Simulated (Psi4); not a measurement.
# SnTe (SMILES [Sn][Te]): a chain of runs

Wanted: a structure relaxation (r2SCAN-D4/def2-SVP), then the harmonic vibrations of SnTe. 

Program for the calculation: Psi4 1.11.

## Step 1: Starting point

SnTe: 2 atoms, total charge 0, spin state singlet. As SMILES, `[Sn][Te]`. The shape is that of a PBE0-D4/def2-TZVP optimisation. The run starts from this shape.

Bond lengths: Sn1–Te2 2.518 Å.

## Step 2: A geometry optimisation at r2SCAN-D4/def2-SVP (density fitting, core potential) (run 1)

Input file input.dat:

```
memory 1.6 GB

molecule system {
  Sn     0.000000     0.000000     0.009440
  Te     0.000000     0.000000     2.527330
  symmetry c1
}

set reference rks
set geom_maxiter 60

e_tot = optimize("r2scan-d4/def2-SVP")
print_variables()
```

The run is started by

```bash
$ psi4 -n 1 input.dat output.dat
```

output.dat:

```text
Psi4 1.11 release

gradient() will perform analytic gradient computation.

   => Loading Basis Set <=

    Name: DEF2-SVP
    Role: ORBITAL
    Keyword: BASIS

    !!!  WARNING: ECP capability is in beta. Please check occupations closely.  !!!

   => R2SCAN-D4(BJ,EEQ)ATM: Empirical Dispersion <=

        a1 =       0.515592
        a2 =       5.773429
       alp =      16.000000
        s6 =       1.000000
        s8 =       0.601875
        s9 =       1.000000
        ga =       3.000000
        gc =       2.000000
        wf =       6.000000

         ---------------------------------------------------------
                                   SCF
                              RKS Reference
                        1 Threads,   1525 MiB Core
         ---------------------------------------------------------

  ==> Geometry <==

    Molecular point group: c1
    Full point group: C_inf_v

    Geometry (in Angstrom), charge = 0, multiplicity = 1:

       Center              X                  Y                   Z               Mass
    ------------   -----------------  -----------------  -----------------  -----------------
         SN           0.000000000000     0.000000000000    -1.309361683896   119.902201630000
         TE           0.000000000000     0.000000000000     1.208528316104   129.906222748000

  Running in c1 symmetry.

  Rotational constants: A = ************  B =      0.04265  C =      0.04265 [cm^-1]
  Rotational constants: A = ************  B =   1278.47918  C =   1278.47918 [MHz]
  Nuclear repulsion =  110.968138891595729

  Charge       = 0
  Multiplicity = 1
  Electrons    = 46
  Nalpha       = 23
  Nbeta        = 23

  ==> Algorithm <==

  SCF Algorithm Type is DF.
  DIIS enabled.
  MOM disabled.
  Fractional occupation disabled.
  Guess Type is SAD.
  Energy threshold   = 1.00e-08
  Density threshold  = 1.00e-08
  Integral threshold = 1.00e-12

  ==> Primary Basis <==

  Basis Set: DEF2-SVP
    Blend: DEF2-SVP
    Number of shells: 20
    Number of basis functions: 52
    Number of Cartesian functions: 56
    Spherical Harmonics?: true
    Max angular momentum: 2

  Core potential: DEF2-SVP
    Number of shells: 8
    Number of ECP primitives: 36
    Number of ECP core electrons: 56
    Max angular momentum: 3

  ==> DFT Potential <==

   => LibXC <=

    Version 7.1.2

   => Composite Functional: R2SCAN-D4BJEEQATM <=

    r2SCAN Meta-GGA XC Functional  (0.1021/acs.jpclett.0c02405)

    Deriv               =              1
    GGA                 =           TRUE
    Meta                =           TRUE

    Exchange Hybrid     =          FALSE
    MP2 Hybrid          =          FALSE

   => Exchange Functionals <=

    1.0000   XC_MGGA_X_R2SCAN

   => Correlation Functionals <=

    1.0000   XC_MGGA_C_R2SCAN

   => LibXC Density Thresholds  <==

    XC_MGGA_C_R2SCAN:  1.00E-15
    XC_MGGA_X_R2SCAN:  1.00E-11

   => Molecular Quadrature <=

    Radial Scheme          =       TREUTLER
    Pruning Scheme         =           NONE
    Nuclear Scheme         =       TREUTLER

    Blocking Scheme        =         OCTREE
    BS radius alpha        =              1
    Pruning alpha          =              1
    Radial Points          =             75
    Spherical Points       =            302
    Total Points           =          40791
    Total Blocks           =            395
    Max Points             =            256
    Max Functions          =             52
    Weights Tolerance      =       1.00E-15

   => Loading Basis Set <=

    Name: (DEF2-SVP AUX)
    Role: JKFIT
    Keyword: DF_BASIS_SCF

  ==> Integral Setup <==

  DFHelper Memory: AOs need 0.011 GiB; user supplied 0.986 GiB.
  SCF_SUBTYPE=INCORE selected. In-core MEM_DF algorithm will be used.
  Using in-core AOs.

  ==> MemDFJK: Density-Fitted J/K Matrices <==

    J tasked:                   Yes
    K tasked:                    No
    wK tasked:                   No
    Memory [MiB]:              1009
    Algorithm:                 Core
    Schwarz Cutoff:           1E-12
    Mask sparsity (%):       0.5917
    Fitting Condition:        1E-10

   => Auxiliary Basis Set <=

  Basis Set: (DEF2-SVP AUX)
    Blend: DEF2-UNIVERSAL-JKFIT
    Number of shells: 92
    Number of basis functions: 436
    Number of Cartesian functions: 618
    Spherical Harmonics?: true
    Max angular momentum: 5

  Cached 100.0% of DFT collocation blocks in 0.132 [GiB].

  Minimum eigenvalue in the overlap matrix is 1.4849080773E-02.
  Reciprocal condition number of the overlap matrix is 4.0984021402E-03.
    Using symmetric orthogonalization.

  ==> Pre-Iterations <==

  SCF Guess: Superposition of Atomic Densities via on-the-fly atomic UHF (no occupation information).

   -------------------------
    Irrep   Nso     Nmo
   -------------------------
     A         52      52
   -------------------------
    Total      52      52
   -------------------------

  ==> Iterations <==

                           Total Energy        Delta E     RMS |[F,P]|

[... 1 line left out ...]
   @DF-RKS iter   1:  -482.19263422763186   -2.83434e+00   1.28049e-02 DIIS/ADIIS
[... 2 lines left out ...]
   @DF-RKS iter   4:  -482.46739658451338   -2.95371e-02   5.93993e-03 DIIS/ADIIS
[... 2 lines left out ...]
   @DF-RKS iter   7:  -482.55554485882953   -1.46699e-03   1.03337e-04 DIIS/ADIIS
[... 2 lines left out ...]
   @DF-RKS iter  10:  -482.55557322416087   -1.03919e-07   8.22214e-07 DIIS
[... 2 lines left out ...]
   @DF-RKS iter  13:  -482.55557322620325   -3.06954e-12   1.49668e-09 DIIS
[... 32 lines left out ...]
  @DF-RKS Final Energy:  -482.55557322620325
[... 5 lines left out ...]
    Two-Electron Energy =                 510.9817993902739204
[... 2 lines left out ...]
    VV10 Nonlocal Energy =                  0.0000000000000000
[... 16 lines left out ...]
 Dipole Y            :          0.0000000            0.0000000            0.0000000
[... 111 lines left out ...]
	                                 ==> Convergence Check <==
[... 8 lines left out ...]
	  Convergence Criteria     1.00e-06 *    3.00e-04 *             o    1.20e-03 *             o~
[... 113 lines left out ...]
                           Total Energy        Delta E     RMS |[F,P]|
[... 3 lines left out ...]
   @DF-RKS iter   2:  -482.55056004997118    4.72052e-03   1.37019e-03 DIIS/ADIIS
[... 2 lines left out ...]
   @DF-RKS iter   5:  -482.55563426314916   -2.09475e-06   1.78721e-06 DIIS
[... 2 lines left out ...]
   @DF-RKS iter   8:  -482.55563426962055   -5.17275e-12   1.57120e-08 DIIS
[... 8 lines left out ...]
    Final Occupation by Irrep:
[... 10 lines left out ...]
    One-Electron Energy =               -1061.5184336304814678
[... 2 lines left out ...]
    Empirical Dispersion Energy =          -0.0003646584665734
[... 16 lines left out ...]
 Dipole X            :          0.0000000            0.0000000            0.0000000
[... 41 lines left out ...]
    Weights Tolerance      =       1.00E-15
[... 40 lines left out ...]
	   Step    Total Energy     Delta E     Max Force     RMS Force      Max Disp      RMS Disp
[... 82 lines left out ...]
                           Total Energy        Delta E     RMS |[F,P]|
[... 3 lines left out ...]
   @DF-RKS iter   2:  -482.55497522789045    7.15825e-04   5.32815e-04 DIIS/ADIIS
[... 2 lines left out ...]
   @DF-RKS iter   5:  -482.55576044229156   -1.73840e-07   8.00608e-07 DIIS
[... 2 lines left out ...]
   @DF-RKS iter   8:  -482.55576044415528   -6.19593e-12   2.09900e-09 DIIS
[... 13 lines left out ...]
  @DF-RKS Final Energy:  -482.55576044415528
[... 5 lines left out ...]
    Two-Electron Energy =                 509.8833745283851613
[... 2 lines left out ...]
    VV10 Nonlocal Energy =                  0.0000000000000000
[... 16 lines left out ...]
 Dipole Y            :         -0.0000000            0.0000000           -0.0000000
[... 74 lines left out ...]
	                                 ==> Convergence Check <==
[... 8 lines left out ...]
	  Convergence Criteria     1.00e-06 *    3.00e-04 *             o    1.20e-03 *             o
[... 66 lines left out ...]
   @DF-RKS iter   1:  -482.55576014340619    2.41423e-04   7.47468e-06 DIIS
[... 2 lines left out ...]
   @DF-RKS iter   4:  -482.55576029986003   -4.59981e-08   4.22933e-07 DIIS
[... 2 lines left out ...]
  Energy and wave function converged.
[... 35 lines left out ...]
    Nuclear Repulsion Energy =            109.9111309328114174
[... 2 lines left out ...]
    DFT Exchange-Correlation Energy =     -39.0073611746570634
[... 2 lines left out ...]
    Total Energy =                       -482.5557603003576332
[... 16 lines left out ...]
 Dipole Z            :         -1.2841904            0.3791426           -0.9050478
[... 2 lines left out ...]
 ------------------------------------------------------------------------------------

	total time  =          2 seconds =       0.03 minutes

         ------------------------------------------------------------
                                   SCF GRAD
         ------------------------------------------------------------

  ==> Geometry <==

    Molecular point group: c1
    Full point group: C_inf_v

    Geometry (in Angstrom), charge = 0, multiplicity = 1:

       Center              X                  Y                   Z               Mass
    ------------   -----------------  -----------------  -----------------  -----------------
         SN           0.000000000000     0.000000000000    -1.321953727205   119.902201630000
         TE           0.000000000000     0.000000000000     1.220150651692   129.906222748000

  Nuclear repulsion =  109.911130932811417

   => Molecular Quadrature <=

    Radial Scheme          =       TREUTLER
    Pruning Scheme         =           NONE
    Nuclear Scheme         =       TREUTLER

    Blocking Scheme        =         OCTREE
    BS radius alpha        =              1
    Pruning alpha          =              1
    Radial Points          =             75
    Spherical Points       =            302
    Total Points           =          40796
    Total Blocks           =            394
    Max Points             =            253
    Max Functions          =             52
    Weights Tolerance      =       1.00E-15

  -Total Gradient:
     Atom            X                  Y                   Z
    ------   -----------------  -----------------  -----------------
       1       -0.000000000008    -0.000000000000     0.000017933962
       2        0.000000000008     0.000000000000     0.000046784576

	total time  =          1 seconds =       0.02 minutes

    			-----------------------------------------

    			 OPTKING 3.0: for geometry optimizations

    			        with contributions from

    			-----------------------------------------

	                            ===> Fragment 1 <==

	 Z (Atomic Numbers)          Masses                          Geom
	      50.000000            119.902202         0.00000000  0.00000000 -2.49813049
	      52.000000            129.906223         0.00000000  0.00000000  2.30575056

	 - Coordinate -           - BOHR/RAD -       - ANG/DEG -
	 R(1,2)           =         4.803881           2.542104

	        --- Internal Coordinate Step in ANG or DEG, aJ/ANG or AJ/DEG ---
	-------------------------------------------------------------------------------
	           Coordinate      Previous         Force          Change          New
	           ----------      --------        ------          ------        ------
	               R(1,2)       2.54210       -0.00012       -0.00004       2.54206
	-------------------------------------------------------------------------------

	                                 ==> Convergence Check <==

	Measures of convergence in internal coordinates in au.

	Criteria marked as inactive (o), active & met (*), and active & unmet ( ).

	----------------------------------------------------------------------------------------------
	   Step    Total Energy     Delta E     Max Force     RMS Force      Max Disp      RMS Disp
	----------------------------------------------------------------------------------------------
	  Convergence Criteria     1.00e-06 *    3.00e-04 *             o    1.20e-03 *             o
	----------------------------------------------------------------------------------------------
	     4    -482.55576030    1.44e-07 *    1.44e-05 *    1.44e-05 o    8.44e-05 *    8.44e-05 o  ~
	----------------------------------------------------------------------------------------------

Next Geometry in Ang
	Fragment 1 (Ang)

	   Sn   0.0000000000   0.0000000000  -1.3219314067
	   Te   0.0000000000   0.0000000000   1.2201283312

    Final optimized geometry and variables:
    Molecular point group: c1
    Full point group: C_inf_v

    Geometry (in Angstrom), charge = 0, multiplicity = 1:

    SN           0.000000000000     0.000000000000    -1.321953727205
    TE           0.000000000000     0.000000000000     1.220150651692

  Variable Map:
  ----------------------------------------------------------------------------
  "CURRENT ENERGY"                                    =>    -482.555760300358
  "CURRENT REFERENCE ENERGY"                          =>    -482.555760300358
  "DD SOLVATION ENERGY"                               =>       0.000000000000
  "DFT FUNCTIONAL TOTAL ENERGY"                       =>    -482.555395555691
  "DFT TOTAL ENERGY"                                  =>    -482.555760300358
  "DFT VV10 ENERGY"                                   =>       0.000000000000
  "DFT XC ENERGY"                                     =>     -39.007361174657
  "DISPERSION CORRECTION ENERGY"                      =>      -0.000364744667
  "GRID ELECTRONS ALPHA"                              =>      23.000001797986
  "GRID ELECTRONS BETA"                               =>      23.000001797986
  "GRID ELECTRONS TOTAL"                              =>      46.000003595972
  "NUCLEAR REPULSION ENERGY"                          =>     109.911130932811
  "ONE-ELECTRON ENERGY"                               =>   -1063.385138316176
  "OPTIMIZATION ITERATIONS"                           =>       4.000000000000
  "PCM POLARIZATION ENERGY"                           =>       0.000000000000
  "PE ENERGY"                                         =>       0.000000000000
  "R2SCAN-D4(BJ,EEQ)ATM DISPERSION CORRECTION ENERGY" =>      -0.000364744667
  "SCF ITERATION ENERGY"                              =>    -482.555760300358
  "SCF ITERATIONS"                                    =>       6.000000000000
  "SCF TOTAL ENERGY"                                  =>    -482.555760300358
  "TWO-ELECTRON ENERGY"                               =>     509.925973002331
  "XC GRID RADIAL POINTS"                             =>      75.000000000000
  "XC GRID SPHERICAL POINTS"                          =>     302.000000000000
  "XC GRID TOTAL POINTS"                              =>   40796.000000000000

  Array Variable Map:
  ----------------------------------------------------------------------------
  "-D GRADIENT"                                       =>       0.000000000000 ... 0.000002052787 2 by 3
  "CURRENT DIPOLE"                                    =>      -0.000000000257 ... -0.905047793412 1 by 3
  "CURRENT GRADIENT"                                  =>      -0.000000000008 ... 0.000046784576 2 by 3
  "DFT TOTAL GRADIENT"                                =>      -0.000000000008 ... 0.000046784576 2 by 3
  "DISPERSION CORRECTION GRADIENT"                    =>       0.000000000000 ... 0.000002052787 2 by 3
  "R2SCAN-D4(BJ,EEQ)ATM DISPERSION CORRECTION GRADIENT" =>       0.000000000000 ... 0.000002052787 2 by 3
  "SCF DIPOLE"                                        =>      -0.000000000257 ... -0.905047793412 1 by 3
  "SCF TOTAL ENERGIES"                                =>    -482.556001565979 ... -482.555760300358 1 by 7
  "SCF TOTAL GRADIENT"                                =>      -0.000000000008 ... 0.000046784576 2 by 3

    Psi4 run time: 0:00:17.32

[set-up sections that repeat, and orbital energies of the middle runs, are left out above]
```

On the terminal:

```text
Optimizer: Optimization complete!
```

Wall time 19 s (1 thread of AMD EPYC 7B13 (Zen 3), shared host); peak memory 0.38 GiB.

The path in brief:

| step | energy from the first frame kept (eV) | largest force (eV/Å) |
| --- | --- | --- |
| 0 | 0.0000 | 0.4021 |
| 1 | -0.0017 | 0.3360 |
| 2 | -0.0051 | 0.0181 |
| 3 | -0.0051 | 0.0024 |

After the run. Bond lengths: Sn1–Te2 2.542 Å.

[end of part 1 of 2]
